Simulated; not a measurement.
# PbO2 (100): surface energy and levels

The task, for PbO2: compute energy, relaxation and work function or band edges of the (100) face.

Method: DFT PBE, scalar-relativistic, plane waves, PAW.

1 further run of the same task is left out (set aside as unsound or not needed).

### Step 1. The structure to begin with

Symmetry: P4_2/mnm, No. 136, tetragonal system. The conventional cell has a = 5.083 Å, b = 5.083 Å, c = 3.442 Å, α = 90.00°, β = 90.00°, γ = 90.00°. Pb (site symmetry mmm) has 6 O at 2.21 Å as nearest neighbours. O (site symmetry m2m) has 3 Pb at 2.21 Å as nearest neighbours.

Coordinates:

```cif
data_structure
_symmetry_space_group_name_H-M 'P 1'
_symmetry_Int_Tables_number 1
_cell_length_a 5.0826
_cell_length_b 5.0826
_cell_length_c 3.4423
_cell_angle_alpha 90.000
_cell_angle_beta 90.000
_cell_angle_gamma 90.000
_cell_volume 88.92
loop_
_atom_site_label
_atom_site_type_symbol
_atom_site_fract_x
_atom_site_fract_y
_atom_site_fract_z
_atom_site_occupancy
Pb1 Pb 0.00000 0.00000 0.00000 1
Pb2 Pb 0.50000 0.50000 0.50000 1
O1 O 0.30800 0.30800 0.00000 1
O2 O 0.80800 0.19200 0.50000 1
O3 O 0.19200 0.80800 0.50000 1
O4 O 0.69200 0.69200 0.00000 1
```

It is the result of an earlier relaxation at this level (volume 14.82 Å³/atom; gap on the mesh: none (metal)).

### Step 2. The bulk in the cell of the plane

The input, input.yaml:

```yaml
crystal:
  lattice:
    - [3.4422956802, 0.0, 0.0]
    - [0.0, 5.082619404, 0.0]
    - [0.0, 0.0, 5.082619404]
  atoms:
    - { symbol: Pb, position: [0.0, 0.0, 0.0] }
    - { symbol: Pb, position: [0.5, 0.5, 0.5] }
    - { symbol: O, position: [0.0, 0.308003311, 0.308003311] }
    - { symbol: O, position: [0.5, 0.191996689, 0.808003311] }
    - { symbol: O, position: [0.5, 0.808003311, 0.191996689] }
    - { symbol: O, position: [0.0, 0.691996689, 0.691996689] }
basis:
  ecutwfc: 420
kpoints:
  mp_grid: { grid: [10, 7, 7] }
hamiltonian:
  xc: pbe
scf:
  occupations: { method: gaussian, width: 0.1 }
output:
  forces: true
  stress: true
  eigenvalues: true
```

Launch:

```
> dft run input.yaml --threads 2 --pin off --max-ram 5632MiB --backend cpu --events-out ev --progress --plain --runs-dir out
```

Log, shortened:

```text
[...]
SCF converged after 7 iterations
Free energy (F): -26077.459544 eV
[...]
E sigma→0 (E₀):  -26077.458255 eV
Entropy (-TS):   -0.002578 eV (-0.430 meV/atom)
Fermi energy:    7.300163 eV
[...]
--- Forces (eV/Å), atoms counted from 1 ---
  atom   1  Pb    -0.00000000     0.00000000     0.00000000
  atom   2  Pb    -0.00000000     0.00000000     0.00000000
  atom   3  O     -0.00000000    -0.00056676    -0.00056676
  atom   4  O      0.00000000     0.00056676    -0.00056676
  atom   5  O      0.00000000    -0.00056676     0.00056676
  atom   6  O      0.00000000     0.00056676     0.00056676
[...]
--- Stress (GPa, compression-positive) ---
        0.004582       0.000000       0.000000
        0.000000      -0.029588       0.000000
        0.000000       0.000000      -0.029588
  P = ⅓ Tr σ = -0.0182 GPa (-0.182 kbar)
--- Band table (eV; the first three rows and the last of 60) ---
[...]
```

Run time: 4.7 s. Hardware: 2 threads of Arm Neoverse V1, shared host; peak memory 0.42 GiB.

### Step 3. Changing settings: ecutrho_ratio 12

Changes to input.yaml since step 2:

```diff
@@ -14,2 +14,3 @@
   ecutwfc: 420
+  ecutrho_ratio: 12
 kpoints:
@@ -22,3 +23,3 @@
   forces: true
+  eigenvalues: true
   stress: true
-  eigenvalues: true
```

Launch:

```
> dft run input.yaml --threads 2 --pin off --max-ram 5632MiB --backend cpu --events-out ev --progress --plain --runs-dir out
```

Log, shortened:

```text
Warning: RAYON_NUM_THREADS=2 ignored (pool sized by the plan → 2); use --threads N
[...]
Pseudopotentials: kind: paw
Pseudopotential: Pb, paw, valence charge 14, recommended cutoff 420 eV (normal), Pb.paw
Pseudopotential: O, paw, valence charge 6, recommended cutoff 420 eV (normal), O.paw
Functional definition: PBE
[...]
Crystal: 6 atoms, lattice volume = 88.925 Å³
[...]
  atom   3  O      0.00000000    -0.00056730    -0.00056730
  atom   4  O      0.00000000     0.00056730    -0.00056730
  atom   5  O      0.00000000    -0.00056730     0.00056730
  atom   6  O     -0.00000000     0.00056730     0.00056730
[...]
--- Stress (GPa, compression-positive) ---
        0.004628       0.000000       0.000000
        0.000000      -0.029544       0.000000
        0.000000       0.000000      -0.029544
  P = ⅓ Tr σ = -0.0182 GPa (-0.182 kbar)
--- Band table (eV; the first three rows and the last of 60) ---
[...]
```

It took 5 s on 2 threads of Arm Neoverse V1, shared host; peak memory 0.54 GiB.

| run | ending | energy change | pressure (GPa) | gap (eV) | force (eV/Å) | cycles | time |
| --- | --- | --- | --- | --- | --- | --- | --- |
| step 2 | converged | 0 | 0.0 | 0.00 | 0.00 | 7 | 4.7 s |
| variant | converged | 0.0 meV/atom | 0.0 | 0.00 | 0.00 | 7 | 5 s |

Changing the numerical grids leaves the energy as it was (0.0 meV/atom).

Bulk reference and slab share their plane, in-plane mesh and smearing. Its energy with the smearing taken to zero: -4346.2430 eV/atom.

### Step 4. The (100) slab

Miller indices refer to the conventional cell of the relaxed bulk, P4_2/mnm (No. 136): a = 5.083 Å, b = 5.083 Å, c = 3.442 Å, α = 90.00°, β = 90.00°, γ = 90.00°.

The slab is a (100) slab, 9.2 Å thick as cut, with 15 Å of vacuum; its outer planes are Pb (top) and O (bottom).

The slab as cut. Layers, bottom to top:

| plane | atoms per cell | height over the lowest (Å) |
| --- | --- | --- |
| 1 | O | 0.00 |
| 2 | O | 0.59 |
| 3 | Pb | 1.57 |
| 4 | O | 2.54 |
| 5 | O | 3.13 |
| 6 | Pb | 4.11 |
| 7 | O | 5.08 |
| 8 | O | 5.67 |
| 9 | Pb | 6.65 |
| 10 | O | 7.62 |
| 11 | O | 8.21 |
| 12 | Pb | 9.19 |

[end of part 1 of 3]
